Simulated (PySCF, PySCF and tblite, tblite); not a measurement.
# C₆H₉NO: a path driven as rotation about a bond, and NMR exchange, part 2 of 2

PySCF and tblite. Atoms count from 0. Earlier steps stand in the parts before.

### 8 Shieldings, saddle of leg 1: PBE0/pcSseg-1

Job settings and geometry (Å):

```
{"job": {"kind": "nmr", "xc": "PBE0", "basis": "pcSseg-1", "pop": false}, "charge": 0, "multiplicity": 1}
C     -1.348737     1.227914    -0.712191
N     -0.910079     0.245860     0.260541
C     -1.685888    -0.977447     0.192090
C      0.485220     0.006063     0.195838
C      1.405094     0.295153     1.242379
C      2.625429    -0.081171     0.779905
O      2.531654    -0.577905    -0.464995
C      1.235650    -0.524295    -0.816759
H     -2.387066     1.484813    -0.502373
H     -1.278967     0.869689    -1.750343
H     -0.738786     2.123872    -0.609735
H     -1.636144    -1.466860    -0.792265
H     -1.319042    -1.671375     0.946527
H     -2.727334    -0.740873     0.410201
H      1.167433     0.722057     2.193791
H      3.602069    -0.049419     1.220700
H      0.979493    -0.886075    -1.793310
```

The log of the run:

```text
coarse grid: 14248 points
cycle   1  E = -363.4141170530  dE =  1.414e+00  |g| = 4.467e-01  |ddm| = 3.768e+00
cycle   2  E = -363.4064785910  dE =  7.638e-03  |g| = 5.141e-01  |ddm| = 8.730e-01
cycle   3  E = -363.4587896203  dE = -5.231e-02  |g| = 8.168e-02  |ddm| = 4.282e-01
cycle   4  E = -363.4597851909  dE = -9.956e-04  |g| = 3.226e-02  |ddm| = 6.165e-02
cycle   5  E = -363.4599772657  dE = -1.921e-04  |g| = 1.107e-02  |ddm| = 3.344e-02
cycle   6  E = -363.4600008475  dE = -2.358e-05  |g| = 5.143e-03  |ddm| = 1.406e-02
cycle   7  E = -363.4600070183  dE = -6.171e-06  |g| = 6.470e-04  |ddm| = 4.586e-03
final grid: 137800 points
cycle   8  E = -363.5154725533  dE = -3.358e-05  |g| = 1.135e-02  |ddm| = 3.400e-02
cycle   9  E = -363.5154364765  dE =  3.608e-05  |g| = 1.788e-02  |ddm| = 2.136e-02
cycle  10  E = -363.5154970542  dE = -6.058e-05  |g| = 2.691e-03  |ddm| = 1.413e-02
cycle  11  E = -363.5154986893  dE = -1.635e-06  |g| = 2.960e-04  |ddm| = 2.267e-03
cycle  12  E = -363.5154987037  dE = -1.434e-08  |g| = 1.440e-04  |ddm| = 3.716e-04
cycle  13  E = -363.5154987088  dE = -5.133e-09  |g| = 2.185e-05  |ddm| = 1.733e-04
cycle  14  E = -363.5154987089  dE = -1.069e-10  |g| = 8.775e-06  |ddm| = 3.086e-05
converged SCF energy = -363.5154987089

GIAO shielding tensors (ppm)
atom      isotropic    diamagn.    paramagn.     s11        s22        s33       span
  0 C      136.749     246.833    -110.084    108.872    120.388    180.986     72.114
  1 N      233.432     323.221     -89.789    180.868    258.332    261.096     80.228
  2 C      136.757     246.834    -110.077    108.890    120.395    180.987     72.097
  3 C       34.442     251.852    -217.410    -36.730     24.176    115.881    152.611
  4 C       67.713     248.916    -181.202    -13.874     67.706    149.309    163.183
  5 C       41.298     254.647    -213.349    -36.308     47.951    112.250    148.558
  6 O       41.638     398.340    -356.703   -108.220    -37.516    270.649    378.869
  7 C       44.642     256.813    -212.170    -37.814     47.803    123.938    161.753
  8 H       29.045      30.022      -0.977     24.726     26.522     35.888     11.162
  9 H       29.259      30.760      -1.501     25.040     28.070     34.666      9.626
 10 H       28.871      30.385      -1.514     24.927     26.910     34.778      9.851
 11 H       29.258      30.760      -1.502     25.038     28.070     34.666      9.628
 12 H       28.871      30.385      -1.513     24.927     26.909     34.778      9.851
 13 H       29.045      30.022      -0.977     24.725     26.523     35.888     11.162
 14 H       25.159      32.169      -7.010     23.491     24.758     27.227      3.736
 15 H       24.352      29.517      -5.165     21.495     25.255     26.306      4.811
 16 H       24.031      32.940      -8.909     20.850     22.974     28.267      7.417
```

Wall time 27 s (1 thread of AMD EPYC 7B13, shared host); peak memory 0.85 GiB.

In short: HOMO -6.37 eV, LUMO 0.35 eV; dipole 0.67 D.

The fields below are evaluated on a grid from the run's orbitals.

Frontier orbitals at PBE0/pcSseg-1, with the share of their density that lies nearest to each atom:

```tsv
orbital	energy (eV)	lies on
HOMO	-6.37	N1 63 %; H9, H11 about 8 % each
LUMO	0.35	C5, C7 about 22 % each; O6 17 %; C3, C4 about 9 % each
```

ELF in a plane through or near 10 of the atoms.

Ten even steps from '0' (0.00) to '9' (1.00):
```
0000000000000000000000000000
0000000000000000000000000000
0000000000000000000000000000
0000000000000048730000000000
0000000000000099970000000000
0000000000000099983562000000
0000001332010079978997000000
0000134565234204339999000000
0002898778567536858996000000
0007999538584373661210000000
0007999528585373662220000000
0002898778467536858996000000
0000134565235204329999000000
0000001331010069977997000000
0000000000000099983552000000
0000000000000099970000000000
0000000000000047730000000000
0000000000000000000000000000
0000000000000000000000000000
0000000000000000000000000000
```
The map spans 12.8 Å across and 9.3 Å up, centred on the molecule. Atoms in the plane (x, y in Å): C0 (1.5, 1.2), N1 (0.8, 0.0), C2 (1.5, -1.2), C3 (-0.5, 0.0), C5 (-2.7, 0.0), H8 (2.5, 1.2), H10 (1.0, 2.1), H12 (1.0, -2.1), H13 (2.5, -1.2), H15 (-3.8, 0.0).

log10 of the density (e/Å³) in the same plane.

Ten even steps from ' ' (-4.0) to '@' (1.0):
```
                                                        
                                                        
                          ..::::::::....                
                        ..::--======--::..              
              ..........::--++++**++==----::            
          ..::------------==**##%%##**++==--..          
      ..::----==============**##%%%%####**==::          
    ..::--==++****************##%%@@%%%%**++::..        
    ..--++**##################%%%%%%####**==::..        
    ::==++##%%%%%%%%%%%%%%%%%%@@%%##**++++==::          
    ::==++##%%%%%%%%%%%%%%%%%%%%%%##**++++==::          
    ..--++**##################%%%%%%####**==::..        
    ..::--==++****************##%%@@%%%%**++::..        
      ..::----==============**##%%%%####**==::          
          ..::------------==**##%%##**++==--..          
              ..........::--++****++==----::            
                        ..::--======--::..              
                          ..::::::::....                
                                                        
                                                        
```
The map spans 12.8 Å across and 9.3 Å up, centred on the molecule. Atoms in the plane (x, y in Å): C0 (1.5, 1.2), N1 (0.8, 0.0), C2 (1.5, -1.2), C3 (-0.5, 0.0), C5 (-2.7, 0.0), H8 (2.5, 1.2), H10 (1.0, 2.1), H12 (1.0, -2.1), H13 (2.5, -1.2), H15 (-3.8, 0.0).

On the surface of density 0.002 e/bohr³ the electrostatic potential runs from -1.26 V near N1 to 1.09 V near H16.

### 9 Single-point energy: PBE0/pcSseg-1

Job settings and geometry (Å):

```
{"job": {"kind": "sp", "xc": "PBE0", "basis": "pcSseg-1", "pop": false}, "charge": 0, "multiplicity": 1}
C     -1.573738    -0.553345     1.267320
N     -0.901651     0.243738     0.258686
C     -1.236908     1.651253     0.363025
C      0.497693     0.026967     0.251430
C      1.455910     0.300418     1.274685
C      2.654228    -0.089519     0.770507
O      2.515063    -0.578595    -0.473301
C      1.209622    -0.505971    -0.782379
H     -2.650124    -0.457896     1.125262
H     -1.328402    -0.248358     2.295866
H     -1.293747    -1.597252     1.135783
H     -0.971210     2.089550     1.336887
H     -0.714025     2.197104    -0.420606
H     -2.310538     1.764719     0.213574
H      1.272039     0.724836     2.240628
H      3.644178    -0.071813     1.182271
H      0.903323    -0.855126    -1.747394
```

The log of the run:

```text
coarse grid: 14248 points
cycle   1  E = -363.4167225961  dE =  1.413e+00  |g| = 4.457e-01  |ddm| = 3.762e+00
cycle   2  E = -363.4105947018  dE =  6.128e-03  |g| = 5.087e-01  |ddm| = 8.713e-01
cycle   3  E = -363.4607316036  dE = -5.014e-02  |g| = 9.037e-02  |ddm| = 4.185e-01
cycle   4  E = -363.4619465749  dE = -1.215e-03  |g| = 3.460e-02  |ddm| = 7.706e-02
cycle   5  E = -363.4621641644  dE = -2.176e-04  |g| = 1.332e-02  |ddm| = 3.870e-02
cycle   6  E = -363.4622028269  dE = -3.866e-05  |g| = 4.590e-03  |ddm| = 1.628e-02
cycle   7  E = -363.4622077722  dE = -4.945e-06  |g| = 6.592e-04  |ddm| = 3.973e-03
final grid: 137800 points
cycle   8  E = -363.5176501190  dE = -3.652e-05  |g| = 1.166e-02  |ddm| = 4.262e-02
cycle   9  E = -363.5176107134  dE =  3.941e-05  |g| = 1.851e-02  |ddm| = 2.185e-02
cycle  10  E = -363.5176761364  dE = -6.542e-05  |g| = 2.725e-03  |ddm| = 1.462e-02
cycle  11  E = -363.5176778395  dE = -1.703e-06  |g| = 2.814e-04  |ddm| = 2.302e-03
cycle  12  E = -363.5176778520  dE = -1.242e-08  |g| = 1.489e-04  |ddm| = 3.744e-04
cycle  13  E = -363.5176778573  dE = -5.372e-09  |g| = 2.148e-05  |ddm| = 1.607e-04
cycle  14  E = -363.5176778574  dE = -9.891e-11  |g| = 1.013e-05  |ddm| = 3.269e-05
converged SCF energy = -363.5176778574
```

It took 10 s on 1 thread of AMD EPYC 7B13, shared host; peak memory 0.63 GiB.

This run: HOMO -6.40 eV, LUMO 0.42 eV; dipole 1.24 D.

### 10 Barriers, rates and exchange

Job settings and geometry (Å):

```
{"job": {"smiles": "CN(C)c1ccoc1", "charge": 0, "mult": 1, "motion": "rotation", "what": "aryl amine", "atoms": [3, 1], "drives": [{"terms": [["t", [4, 3, 1, 0], 0.25], ["t", [4, 3, 1, 2], 0.25], ["t", [7, 3, 1, 0], 0.25], ["t", [7, 3, 1, 2], 0.25]], "by": 180, "n": 12}], "flip": [3, 1], "study": "path", "level": {"kind": "nmr", "xc": "PBE0", "basis": "pcSseg-1"}, "fields": [80, 500, 900], "first": 0, "seed": 56, "kind": "path"}, "charge": 0, "multiplicity": 1}
C     -1.379286     1.364074    -0.027670
N     -0.899511     0.027592     0.245508
C     -1.666980    -1.017166    -0.391027
C      0.474710    -0.154464     0.247763
C      1.462127     0.781615     0.679601
C      2.656785     0.140908     0.591032
O      2.501146    -1.109670     0.142244
C      1.175450    -1.287633    -0.074407
H     -2.445630     1.405011     0.194180
H     -1.228434     1.663167    -1.074557
H     -0.869413     2.076100     0.616099
H     -1.478089    -1.087319    -1.471248
H     -1.421036    -1.972584     0.069379
H     -2.726666    -0.819610    -0.234001
H      1.308637     1.786404     1.013999
H      3.654193     0.465131     0.813789
H      0.874997    -2.249525    -0.434502
```

The log of the run:

```text
stationary points (kcal/mol above the start)
  n  kind          group   xTB      DFT    lowest mode
  0  minimum      C1       0.00     0.00      45.1
  1  saddle       Cs       4.38     4.18     -70.8
  2  saddle       Cs       4.38     2.77     -55.8
  3  minimum      C1      -0.00     0.00      45.0

GFN2-xTB energies: T/K, barrier G, reaction G (kcal/mol), k forward, k back (1/s)
 150.00     4.45    -0.01   2.02e+06   1.99e+06
 200.00     4.57    -0.01   8.29e+07   8.17e+07
 250.00     4.70    -0.01   7.86e+08   7.75e+08
 298.15     4.85    -0.01    3.4e+09   3.36e+09
 350.00     5.01    -0.01   1.06e+10   1.05e+10
 400.00     5.18    -0.01   2.42e+10   2.39e+10
 500.00     5.53    -0.01   7.81e+10   7.72e+10

PBE0/pcSseg-1 + D3(BJ) energies: T/K, barrier G, reaction G (kcal/mol), k forward, k back (1/s)
 150.00     2.84    -0.01    2.3e+08   2.26e+08
 200.00     2.96    -0.01   2.48e+09   2.45e+09
 250.00     3.10    -0.01   1.08e+10   1.06e+10
 298.15     3.24    -0.01   2.85e+10   2.81e+10
 350.00     3.41    -0.01   6.14e+10   6.06e+10
 400.00     3.57    -0.01   1.08e+11   1.07e+11
 500.00     3.93    -0.01   2.47e+11   2.44e+11
```

Barriers by level (kcal/mol; entropies in cal/(mol K)). Zero-point and thermal terms come from xTB in every row. ΔG‡ leaves symmetry out; the rate counts one path and all 2 saddles; effective ΔG‡, where given, is the barrier that would give that rate by Eyring's equation alone:

```tsv
level	ΔE‡	with zero-point	ΔH‡	ΔS‡	ΔG‡ (298 K)	ΔE of reaction	k at 298 K (1/s)	effective ΔG‡
GFN2-xTB	4.38	4.21	3.63	-4.1	4.85	0.00	3.4e+09	4.45
PBE0/pcSseg-1 + D3(BJ)	2.77	2.61	2.02	-4.1	3.24	0.00	2.8e+10	3.19
```

Sites that the driver pairs across this motion, and where their lines would merge (no couplings; faster rotations, inversion at nitrogen or exchange between molecules can average them sooner):

```tsv
nucleus	sites: shielding (ppm)	proton frequency (MHz)	spread (Hz)	coalescence (K)	lines at 298 K
13C	C0: 143.6; C2: 145.0	80	29	57	1
13C	C0: 143.6; C2: 145.0	500	181	62	1
13C	C0: 143.6; C2: 145.0	900	326	63	1
1H	H8, H9, H10: 28.89; H11, H12, H13: 29.10	80	17	56	1
1H	H8, H9, H10: 28.89; H11, H12, H13: 29.10	500	105	60	1
1H	H8, H9, H10: 28.89; H11, H12, H13: 29.10	900	189	62	1
```

### 11 Summary of results

This closing draws on all 2 parts.

| quantity | value |
| --- | --- |
| barrier (PBE0/pcSseg-1 + D3(BJ)) | ΔE‡ 2.8, ΔG‡(298 K) 3.2 kcal/mol |
| barrier (GFN2-xTB) | ΔE‡ 4.4 kcal/mol |
| rate at 298 K | 2.8e+10 s⁻¹ |
| end of the path | the start, renumbered or mirrored |
| coalescence of 13C C0 | 63 K at 900 MHz |

What this shows: DFT puts the top 2.8 kcal/mol above the start (xTB: 4.4); the rate from the DFT barrier is 2.8e+10 s⁻¹ at 298 K. An error of 1.4 kcal/mol changes that rate tenfold. The 13C lines of C0 and its partners, 326 Hz apart at 900 MHz, merge at 63 K, so by this path alone the exchange at 298 K is fast for them; other paths were not followed.
